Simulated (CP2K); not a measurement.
# GFN2-xTB run of InH3F− ([InFH3]-)

What is the energy change on altering one bond length of InH3F− ([InFH3]-) at GFN2-xTB? 

The calculation is run with CP2K 2026.2.

2 further runs of the same task are left out: 1 that didn't finish, 1 set aside as unsound or not needed.

## Step 1: The molecule

The species is InH3F− (5 atoms), meant as a singlet with charge -1. As SMILES, `[H][In-]([H])([H])[F]`. The shape comes from GFN2-xTB, which is rough for such elements, and wasn't checked as a minimum.

Bond lengths: In1–F2 2.018 Å, In1–H3 1.705 Å, In1–H4 1.704 Å, In1–H5 1.706 Å. Angles: F2–In1–H3 105.4°, F2–In1–H4 105.3°, F2–In1–H5 105.1°, H3–In1–H4 113.6°, H3–In1–H5 113.4°, H4–In1–H5 113.0°.

## Step 2: The energy at GFN2-xTB

mol.inp reads:

```
&GLOBAL
   PROJECT mol
   RUN_TYPE ENERGY
   PRINT_LEVEL MEDIUM
&END GLOBAL

&FORCE_EVAL
   METHOD QUICKSTEP
   &DFT
      CHARGE -1
      MULTIPLICITY 1
      # Quickstep
      &QS
         METHOD XTB
         EPS_DEFAULT 1.0E-10
         &XTB
            GFN_TYPE TBLITE
            &TBLITE
               METHOD GFN2
            &END TBLITE
            CHECK_ATOMIC_CHARGES F
         &END XTB
      &END QS
      # isolated system
      &POISSON
         PERIODIC NONE
         POISSON_SOLVER ANALYTIC
      &END POISSON
      # SCF settings
      &SCF
         SCF_GUESS ATOMIC
         EPS_SCF 1.0E-06
         MAX_SCF 150
         ADDED_MOS 8
         &DIAGONALIZATION
            ALGORITHM STANDARD
         &END DIAGONALIZATION
         &MIXING
            METHOD DIRECT_P_MIXING
            ALPHA 0.4
         &END MIXING
      &END SCF
      &PRINT
         &MOMENTS
            PERIODIC F
            REFERENCE COM
            MAX_MOMENT 1
         &END MOMENTS
         &MO ON
            ENERGIES T
            OCCUPATION_NUMBERS T
            NDIGITS 6
            &EACH
               QS_SCF 0
            &END EACH
            ADD_LAST NUMERIC
         &END MO
         &HIRSHFELD OFF
         &END HIRSHFELD
      &END PRINT
   &END DFT
   &SUBSYS
      # vacuum box
      &CELL
         ABC [angstrom] 10.5 10.8 10.5
         PERIODIC NONE
      &END CELL
      &COORD
         In     0.001730     0.003130    -0.134360
         F      0.009540    -0.019260     1.883540
         H      1.643850     0.009670    -0.593190
         H     -0.832240     1.425350    -0.564970
         H     -0.822880    -1.418880    -0.591010
      &END COORD
      &TOPOLOGY
         &CENTER_COORDINATES
         &END CENTER_COORDINATES
      &END TOPOLOGY
   &END SUBSYS
&END FORCE_EVAL
```

Started as:

```console
$ OMP_NUM_THREADS=1 cp2k.psmp -i mol.inp -o mol.out
```

The log of the run, shortened:

```text
CP2K| version string:                                       CP2K version 2026.2
[...]
 GLOBAL| Method name                                                        CP2K
[...]
 GLOBAL| Run type                                                         ENERGY
[...]
                             - Atoms:                                          5
[...]
                             - Spherical basis functions:                     16
[...]
 Number of electrons:                                                         14
[...]
  *** SCF run converged in    12 steps ***
[...]
  Fermi energy:                                                 0.04179426658332
[...]
 TB_DIPOLE| Moment [Debye]          0.01216782       0.03410863      -1.62154482
 TB_DIPOLE| Derivative [a.u.]       0.00000000       0.00000000       0.00000000
[...]
 ENERGY| Total FORCE_EVAL ( QS ) energy [hartree]             -7.746767389877829
[...]
```

It took 0.4 s on 1 thread of Arm Neoverse N1, shared host; peak memory 0.14 GiB.

## Step 3: The distorted shape at the same level

gas.inp reads:

```
&GLOBAL
    PROJECT_NAME gas
    RUN_TYPE ENERGY
    PRINT_LEVEL MEDIUM
&END GLOBAL

&FORCE_EVAL
    METHOD QUICKSTEP
    &DFT
        CHARGE -1
        &QS
            METHOD XTB
            EPS_DEFAULT 1.0E-10
            &XTB
                GFN_TYPE TBLITE
                &TBLITE
                    METHOD GFN2
                &END TBLITE
                CHECK_ATOMIC_CHARGES F
            &END XTB
        &END QS
        ! no periodic images
        &POISSON
            PERIODIC NONE
            POISSON_SOLVER ANALYTIC
        &END POISSON
        ! self-consistent field
        &SCF
            SCF_GUESS ATOMIC
            EPS_SCF 1.0E-06
            MAX_SCF 150
            ADDED_MOS 8
            &DIAGONALIZATION
                ALGORITHM STANDARD
            &END DIAGONALIZATION
            &MIXING
                METHOD DIRECT_P_MIXING
                ALPHA 0.4
            &END MIXING
        &END SCF
        &PRINT
            &MOMENTS
                PERIODIC F
                REFERENCE COM
                MAX_MOMENT 1
            &END MOMENTS
            &MO ON
                ENERGIES T
                OCCUPATION_NUMBERS T
                NDIGITS 6
                &EACH
                    QS_SCF 0
                &END EACH
                ADD_LAST NUMERIC
            &END MO
            &HIRSHFELD OFF
            &END HIRSHFELD
        &END PRINT
    &END DFT
    ! atoms, cell and kinds
    &SUBSYS
        &CELL
            ABC 11.5 10.8 10.8
            PERIODIC NONE
        &END CELL
        &COORD
            In    -0.983496    -0.000794     0.140925
            F     -0.975686    -0.023184     2.158825
            H      1.643850     0.009670    -0.593190
            H     -1.817466     1.421426    -0.289685
            H     -1.808106    -1.422804    -0.315725
        &END COORD
        &TOPOLOGY
            &CENTER_COORDINATES
            &END CENTER_COORDINATES
        &END TOPOLOGY
    &END SUBSYS
&END FORCE_EVAL
```

Started as:

```console
$ OMP_NUM_THREADS=1 cp2k.psmp -i gas.inp > gas.out 2>&1
```

The log of the run, shortened:

```text
CP2K| version string:                                       CP2K version 2026.2
[...]
 GLOBAL| Method name                                                        CP2K
[...]
 GLOBAL| Run type                                                         ENERGY
[...]
                             - Atoms:                                          5
[...]
                             - Spherical basis functions:                     16
[...]
 Number of electrons:                                                         14
[...]
  *** SCF run converged in    13 steps ***
[...]
  Fermi energy:                                                -0.11948019344210
[...]
 TB_DIPOLE| Moment [Debye]         -4.23747064       0.01656973      -0.71717246
 TB_DIPOLE| Derivative [a.u.]       0.00000000       0.00000000       0.00000000
[...]
 ENERGY| Total FORCE_EVAL ( QS ) energy [hartree]             -7.705171693901645
[...]
```

Run time: 0.4 s. Hardware: 1 thread of Arm Neoverse N1, shared host; peak memory 0.14 GiB.

## Step 4: Results

At GFN2-xTB:

```
                                                          quantity        value
                                         first shape: total energy  -7.74677 Eh
                                          first shape: HOMO energy     -6.27 eV
                                          first shape: LUMO energy      2.05 eV
                                        first shape: HOMO–LUMO gap      8.32 eV
                                     distorted shape: total energy  -7.70517 Eh
                                      distorted shape: HOMO energy     -5.14 eV
                                      distorted shape: LUMO energy     -2.34 eV
                                    distorted shape: HOMO–LUMO gap      2.80 eV
energy change with the In1–H3 bond stretched from 1.705 to 2.728 Å     1.132 eV
```

**Reading.** With the In1–H3 bond stretched from 1.705 to 2.728 Å the energy rises by 1.13 eV (26 kcal/mol). 
